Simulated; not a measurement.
# Fe2Pt3: a closer look at a trial structure, part 4 of 4

The task, for Fe2Pt3: compute bands, density of states and charges, tighten the relaxation and test it by its phonons.

DFT PBE, scalar-relativistic, plane waves, PAW.

## Step 5: Phonon dispersion

input.yaml

```yaml
crystal:
  lattice:
    - [4.293723705, -1.9397344049, -0.0027074038]
    - [4.293723705, 1.9397344049, -0.0027074038]
    - [-4.139066493, 0.0, 4.3398176957]
  atoms:
    - { symbol: Fe, position: [0.4079148647, 0.4079148647, 0.708724421], spin: 3.35 }
    - { symbol: Fe, position: [0.5920851353, 0.5920851353, 0.291275579], spin: 3.35 }
    - { symbol: Pt, position: [0.0, 0.0, 0.5], spin: 0.36 }
    - { symbol: Pt, position: [0.7992894177, 0.7992894177, 0.8849760602], spin: 0.41 }
    - { symbol: Pt, position: [0.2007105823, 0.2007105823, 0.1150239398], spin: 0.41 }
basis:
  ecutwfc: 420
kpoints:
  mp_grid: { grid: [12, 12, 10] }
hamiltonian:
  xc: pbe
scf:
  occupations: { method: gaussian, width: 0.2 }
output:
  eigenvalues: true
  populations: true
magnetization:
  spin_polarized: true
phonons:
  method: dfpt
  eigenvectors: true
  qmesh: [2, 2, 2]
  temperatures: { t_max: 1000, t_step: 100 }
  qpath:
    path:
      - [[0.0, 0.0, 0.0], [-0.34754987, 0.34754987, 0.0]]
      - [[-0.65245013, -0.34754987, 0.0], [-0.5, -0.5, 0.0], [0.0, 0.0, 0.0], [-0.5, -0.5, 0.5], [-0.74891949, -0.25108051, 0.5]]
      - [[-0.25108051, 0.25108051, 0.5], [0.0, 0.0, 0.5], [0.0, 0.0, 0.0]]
      - [[-0.5, 0.0, 0.5], [0.0, 0.0, 0.0], [-0.5, 0.0, 0.0]]
    npoints: 8
```

Command:

```sh
dft run input.yaml --threads 4 --pin off --max-ram 8192MiB --backend cpu --events-out ev --progress --plain --runs-dir out
```

What it wrote:

```text
Warning: phonons: the dynamical matrix that this run interpolates holds no multipole term above the dipole-dipole one, and a site of this crystal is no centre of inversion, so its interpolated transverse optical and acoustic branches and sound speeds can stay off near Gamma, and the density of states and the thermodynamics with them. What a run solves at a wave vector of phonons.qpoints, Gamma apart, where the deck admits one, is free of this, and under fd what a larger phonons.supercell samples
Warning: RAYON_NUM_THREADS=4 ignored (pool sized by the plan → 4); use --threads N
Engine: dft, x86_64-unknown-linux-gnu
Pseudopotentials: kind: paw
Pseudopotential: Fe, paw, valence charge 16, recommended cutoff 420 eV (normal), Fe.paw
Pseudopotential: Pt, paw, valence charge 18, recommended cutoff 420 eV (normal), Pt.paw
Functional definition: PBE
  parameter kappa = 0.804
  parameter beta = 0.06672455060314922
  exchange = pbe_x(kappa = kappa, mu = beta*pi^2/3)
  correlation = pbe_c(beta = beta)
Crystal: 5 atoms, lattice volume = 72.246 Å³
Basis set: ecut = 420 eV, 1397 PW (Γ), exchange–correlation on 64×64×90 points (8 copies of the dense FFT grid, shifted against one another)
Bands: 57, of which v1, the nominal top of the filled ones, is band 43 counted from 1 (42 counted from 0)
Symmetry: 4 space group operations
Space group: C2/m (ITA 12), of the structure as read, at distance tolerance 4.2e-5 Å
Magnetic group: BNS 12.58 (UNI 65), of the structure as read, at distance tolerance 4.2e-5 Å
k-points: 398 of 1440
Non-local potential: Fe, projectors of the file, l = 0: 3, l = 1: 2, l = 2: 3, l = 3: 1
Non-local potential: Pt, projectors of the file, l = 0: 3, l = 1: 2, l = 2: 2, l = 3: 1
PAW form: soft (Blöchl's): semilocal exchange-correlation on the pseudo side does not see the compensation charge
PAW one-centre angular grid: Fe, 590 points (default); XC on 64 Gauss nodes
PAW one-centre angular grid: Pt, 590 points (default); XC on 64 Gauss nodes
Initial density: superposition of atomic densities (chi_scale 0.1, normalization cell)
Starting moments: Σ|m| = 7.88 μB on 5 of 5 sites
Initial wavefunctions: pseudopotential atomic-orbital guess
Functional: x = pbe(κ = 0.804, μ = 0.2195149727645171), c = pbe(β = 0.06672455060314922)
SCF 1 converged in 12 iterations: F = -46530.999862 eV  dr2 = 2.89e-9
a single point of the input's cell can leave the moments in the input for a lower state (scf.lower_state_search): this run first made a single point of its cell. This run's own SCFs start from the density of the state that the single point found, with the moments in the input. The single point stayed on the moments in the input.
Initial density: read from a saved state, or passed on in memory by an earlier SCF of this step, an earlier step, the calling program or the single point that the run made first
Stability of the state it starts from, as read at its close in the collinear treatment: not read negative (Ritz values of 1 − χ₀K, real part plus size of imaginary part, from 0.66 to 0.94, by its mixing steps under the symmetry group of the SCF that read it); its run was given moments
Starting moments: Σ|m| = 7.88 μB on 5 of 5 sites; this step starts from the density that it was given
iter 1 solved again at ethr=1.56e-8 eV; its pass at ethr=3.10e-3 eV (dr2=1.34e-5 eV) is discarded
SCF iter   1: F=—  HF=-46530.999861 eV  |F-HF|=—  |Δ(HF+E_count)|=         —  Δρ=9.52e-7 (↑9.52e-7 ↓6.85e-7)  dr2=1.14e-9  dr2_m=4.39e-11  M=7.031 μB ∫|m|=7.433 μB  β_m=0.65  ethr=1.56e-8  ⟨swp⟩=3.6  Hψ=276220  notcnv=0
preconditioner: auto → Kerker (q_TF=auto, 1.972 Å⁻¹)  [metal: Δε(μ)=0.000 eV  Ē_g=9.240 eV  σ=0.200 eV  W_gap=0.00  n_scr=12 (ndim 8)  ℏωp=29.6 eV  f_vac=0.000  D(μ)=4.21/eV (n_scr^D=42)]
spin=Collinear: Kerker preconditioning applied to the charge; magnetization (m = ρ↑ − ρ↓) channel mixes plain (no charge-response kernel on spin).
SCF iter   2: F=—  HF=-46530.999862 eV  |F-HF|=—  |Δ(HF+E_count)|=   1.71e-6  Δρ=9.90e-7 (↑9.90e-7 ↓5.05e-7)  dr2=8.51e-10  dr2_m=5.35e-11  M=7.031 μB ∫|m|=7.433 μB  β_m=0.32  ethr=1.33e-12  ⟨swp⟩=3.0  Hψ=98070  notcnv=0
SCF iter   3: F=—  HF=-46530.999862 eV  |F-HF|=—  |Δ(HF+E_count)|=  3.35e-10  Δρ=1.97e-7 (↑1.97e-7 ↓1.90e-7)  dr2=5.66e-11  dr2_m=3.46e-12  M=7.031 μB ∫|m|=7.433 μB  β_m=0.61  ethr=1.00e-12  ⟨swp⟩=2.0  Hψ=72207  notcnv=0
SCF iter   4: F=—  HF=-46530.999862 eV  |F-HF|=—  |Δ(HF+E_count)|=  7.28e-12  Δρ=6.68e-8 (↑5.38e-8 ↓6.68e-8)  dr2=4.91e-12  dr2_m=1.24e-12  M=7.031 μB ∫|m|=7.433 μB  β_m=0.80  ethr=1.00e-12  ⟨swp⟩=1.0  Hψ=45372  notcnv=0
SCF iter   5: F=—  HF=-46530.999862 eV  |F-HF|=—  |Δ(HF+E_count)|=  1.46e-11  Δρ=2.48e-8 (↑2.48e-8 ↓2.32e-8)  dr2=5.62e-13  dr2_m=2.56e-13  M=7.031 μB ∫|m|=7.433 μB  β_m=0.90  ethr=1.00e-12  ⟨swp⟩=1.0  Hψ=45372  notcnv=0
SCF iter   6: F=-46530.999862 eV  HF=-46530.999862 eV  |F-HF|=7.28e-12  |Δ(HF+E_count)|=  7.28e-12  Δρ=7.83e-8 (↑1.74e-8 ↓7.83e-8)  dr2=8.85e-12  dr2_m=7.36e-13  M=7.031 μB ∫|m|=7.433 μB  ethr=1.00e-12  ⟨swp⟩=3.3  Hψ=150588  notcnv=0
SCF 2 converged in 6 iterations: F = -46530.999862 eV  dr2 = 8.85e-12
phonons: the bands overlap, so this run is a metal and interpolates without the dipole-dipole term. If the crystal is really an insulator or semiconductor, its LO-TO splitting is missing
NSCF: frozen V_eff on 398 k-points
WARN: eigensolver did not converge (σ=↑ k=45): 1 band(s) unlocked after 20 sweeps at ethr=2.24e-12 eV (storage-precision floor; scheduled 1.00e-12 eV) (lowest unlocked band 56, counted from 0; max residual 1.37e-5 eV among the unlocked bands, 1.37e-5 eV over every band; other slots of this pass that fall short are told together in one closing line; warning suppressed until the next SCF loop or pass starts)
WARN: eigensolver did not converge in 9 slots of this pass, the one above among them; of largest residual over every band (σ=↑ k=45): 1 band(s) unlocked (lowest unlocked band 56, counted from 0; max residual 1.37e-5 eV among the unlocked bands, 1.37e-5 eV over every band); of lowest unlocked band (σ=↑ k=45): band 56
NSCF: frozen V_eff on 398 k-points
DFPT response loops at q = (0, 0, 0) (fractional): preconditioner auto → Kerker (q_TF=auto, 2.809 Å⁻¹) (partly filled bands, converged f_vac=0.000); β = 1.00, the filter's whole step (`scf.mixing.beta` (0.30) is not read by the response loops under this deck's `scf.mixing.preconditioner`; to damp them name `kerker` or `kerker_dos`, under which they read `scf.mixing.beta`, and type it under 1.00, their step now; both keys bind the ground state too); Broyden in place of MSR1
the response loops of the zone centre start from zero, take more passes and end by a threshold: the memory limit or budget leaves too little room for the subspace of the ground state's own states beside the solves, or none could be made (phonons.method)
NSCF: frozen V_eff on 796 k-points
DFPT response loops at q = (0, 0, -0.5) (fractional): mixed as the last ones told, above
phonons.qmesh, q = [0.0000, 0.0000, -0.5000]: its response loops start from zero, take more passes and end by a threshold: the memory limit or budget leaves too little room for the subspace of the ground state's own states beside the solves, or none could be made (phonons.method)
NSCF: frozen V_eff on 1448 k-points
NSCF: frozen V_eff on 1448 k-points
phonons.qmesh, q = [0.0000, -0.5000, 0.0000]: its response loops start from zero, take more passes and end by a threshold: the memory limit or budget leaves too little room for the subspace of the ground state's own states beside the solves, or none could be made (phonons.method)
NSCF: frozen V_eff on 1448 k-points
```

Run time: 44 min. Hardware: 4 threads of AMD EPYC 9R45 (Zen 5), shared host.

It was stopped at the time limit.

## Step 6: Phonons at the zone centre

Edit input.yaml of step 5 so:

```diff
@@ -27,10 +27 @@
   eigenvectors: true
-  qmesh: [2, 2, 2]
-  temperatures: { t_max: 1000, t_step: 100 }
-  qpath:
-    path:
-      - [[0.0, 0.0, 0.0], [-0.34754987, 0.34754987, 0.0]]
-      - [[-0.65245013, -0.34754987, 0.0], [-0.5, -0.5, 0.0], [0.0, 0.0, 0.0], [-0.5, -0.5, 0.5], [-0.74891949, -0.25108051, 0.5]]
-      - [[-0.25108051, 0.25108051, 0.5], [0.0, 0.0, 0.5], [0.0, 0.0, 0.0]]
-      - [[-0.5, 0.0, 0.5], [0.0, 0.0, 0.0], [-0.5, 0.0, 0.0]]
-    npoints: 8
```

Command:

```sh
dft run input.yaml --threads 4 --pin off --max-ram 8192MiB --backend cpu --events-out ev --progress --plain --runs-dir out
```

What it wrote:

```text
Warning: RAYON_NUM_THREADS=4 ignored (pool sized by the plan → 4); use --threads N
zone centre: on kpoints.mp_grid the ground state, and the responses unless they are solved on pairs of k-points, stand on 398 of the mesh's 1440 k-points, reduced under 2 symmetry operations, with k and −k counted as one. Each operation leaves every solved displacement unchanged or reverses it
[... 9 set-up lines as earlier in the session ...]
Crystal: 5 atoms, lattice volume = 72.246 Å³
Basis set: ecut = 420 eV, 1397 PW (Γ), exchange–correlation on 64×64×90 points (8 copies of the dense FFT grid, shifted against one another)
Bands: 57, of which v1, the nominal top of the filled ones, is band 43 counted from 1 (42 counted from 0)
[... 2 set-up lines as earlier in the session ...]
Magnetic group: BNS 12.58 (UNI 65), of the structure as read, at distance tolerance 4.2e-5 Å
k-points: 398 of 1440
[... 6 set-up lines as earlier in the session ...]
Starting moments: Σ|m| = 7.88 μB on 5 of 5 sites
[... 2 set-up lines as earlier in the session ...]
SCF 1 converged in 12 iterations: F = -46530.999862 eV  dr2 = 2.89e-9
a single point of the input's cell can leave the moments in the input for a lower state (scf.lower_state_search): this run first made a single point of its cell. This run's own SCFs start from the density of the state that the single point found, with the moments in the input. The single point stayed on the moments in the input.
k-points: 398 of 1440 (irreducible under 2 space group operations, time reversal used)
[... 1 set-up line as earlier in the session ...]
Stability of the state it starts from, as read at its close in the collinear treatment: not read negative (Ritz values of 1 − χ₀K, real part plus size of imaginary part, from 0.66 to 0.94, by its mixing steps under the symmetry group of the SCF that read it); its run was given moments
Starting moments: Σ|m| = 7.88 μB on 5 of 5 sites; this step starts from the density that it was given
iter 1 solved again at ethr=1.56e-8 eV; its pass at ethr=3.10e-3 eV (dr2=1.34e-5 eV) is discarded
SCF iter   1: F=—  HF=-46530.999861 eV  |F-HF|=—  |Δ(HF+E_count)|=         —  Δρ=9.52e-7 (↑9.52e-7 ↓6.85e-7)  dr2=1.14e-9  dr2_m=4.39e-11  M=7.031 μB ∫|m|=7.433 μB  β_m=0.65  ethr=1.56e-8  ⟨swp⟩=3.6  Hψ=276220  notcnv=0
preconditioner: auto → Kerker (q_TF=auto, 1.972 Å⁻¹)  [metal: Δε(μ)=0.000 eV  Ē_g=9.240 eV  σ=0.200 eV  W_gap=0.00  n_scr=12 (ndim 8)  ℏωp=29.6 eV  f_vac=0.000  D(μ)=4.21/eV (n_scr^D=42)]
spin=Collinear: Kerker preconditioning applied to the charge; magnetization (m = ρ↑ − ρ↓) channel mixes plain (no charge-response kernel on spin).
SCF iter   2: F=—  HF=-46530.999862 eV  |F-HF|=—  |Δ(HF+E_count)|=   1.71e-6  Δρ=9.90e-7 (↑9.90e-7 ↓5.05e-7)  dr2=8.51e-10  dr2_m=5.35e-11  M=7.031 μB ∫|m|=7.433 μB  β_m=0.32  ethr=1.33e-12  ⟨swp⟩=3.0  Hψ=98070  notcnv=0
SCF iter   3: F=—  HF=-46530.999862 eV  |F-HF|=—  |Δ(HF+E_count)|=  3.35e-10  Δρ=1.97e-7 (↑1.97e-7 ↓1.90e-7)  dr2=5.66e-11  dr2_m=3.46e-12  M=7.031 μB ∫|m|=7.433 μB  β_m=0.61  ethr=1.00e-12  ⟨swp⟩=2.0  Hψ=72207  notcnv=0
SCF iter   4: F=—  HF=-46530.999862 eV  |F-HF|=—  |Δ(HF+E_count)|=  7.28e-12  Δρ=6.68e-8 (↑5.38e-8 ↓6.68e-8)  dr2=4.91e-12  dr2_m=1.24e-12  M=7.031 μB ∫|m|=7.433 μB  β_m=0.80  ethr=1.00e-12  ⟨swp⟩=1.0  Hψ=45372  notcnv=0
SCF iter   5: F=—  HF=-46530.999862 eV  |F-HF|=—  |Δ(HF+E_count)|=  1.46e-11  Δρ=2.48e-8 (↑2.48e-8 ↓2.32e-8)  dr2=5.62e-13  dr2_m=2.56e-13  M=7.031 μB ∫|m|=7.433 μB  β_m=0.90  ethr=1.00e-12  ⟨swp⟩=1.0  Hψ=45372  notcnv=0
SCF iter   6: F=-46530.999862 eV  HF=-46530.999862 eV  |F-HF|=7.28e-12  |Δ(HF+E_count)|=  7.28e-12  Δρ=7.83e-8 (↑1.74e-8 ↓7.83e-8)  dr2=8.85e-12  dr2_m=7.36e-13  M=7.031 μB ∫|m|=7.433 μB  ethr=1.00e-12  ⟨swp⟩=3.3  Hψ=150588  notcnv=0
SCF 2 converged in 6 iterations: F = -46530.999862 eV  dr2 = 8.85e-12
DFPT response loops at Γ: preconditioner auto → Kerker (q_TF=auto, 2.809 Å⁻¹) (partly filled bands, converged f_vac=0.000); β = 1.00, the filter's whole step (`scf.mixing.beta` (0.30) is not read by the response loops under this deck's `scf.mixing.preconditioner`; to damp them name `kerker` or `kerker_dos`, under which they read `scf.mixing.beta`, and type it under 1.00, their step now; both keys bind the ground state too); Broyden in place of MSR1
the response loops of the zone centre start from zero, take more passes and end by a threshold: the memory limit or budget leaves too little room for the subspace of the ground state's own states beside the solves, or none could be made (phonons.method)
```

Run time: 15 min. Hardware: 4 threads of AMD EPYC 9R45 (Zen 5), shared host.

Time ran out before the run ended; nothing from it is used below.

## Step 7: Outcome

This closing draws on all 4 parts.

```
                 quantity                          value
                      gap                   none (metal)
states at the Fermi level           4.57 per eV per cell
            Bader charges  Fe +0.72, Pt -0.49 to -0.45 e
```

What this shows: There is no gap at this level. Of the projected weight within 0.25 eV of the Fermi level, the largest part is Fe 3d (57 %) and Pt 5d (36 %). Bader charges reach 0.7 e, so charge transfer in this metal is moderate. These runs have no spin-orbit coupling; with Pt it would split and shift bands. Other magnetic orders were not searched.
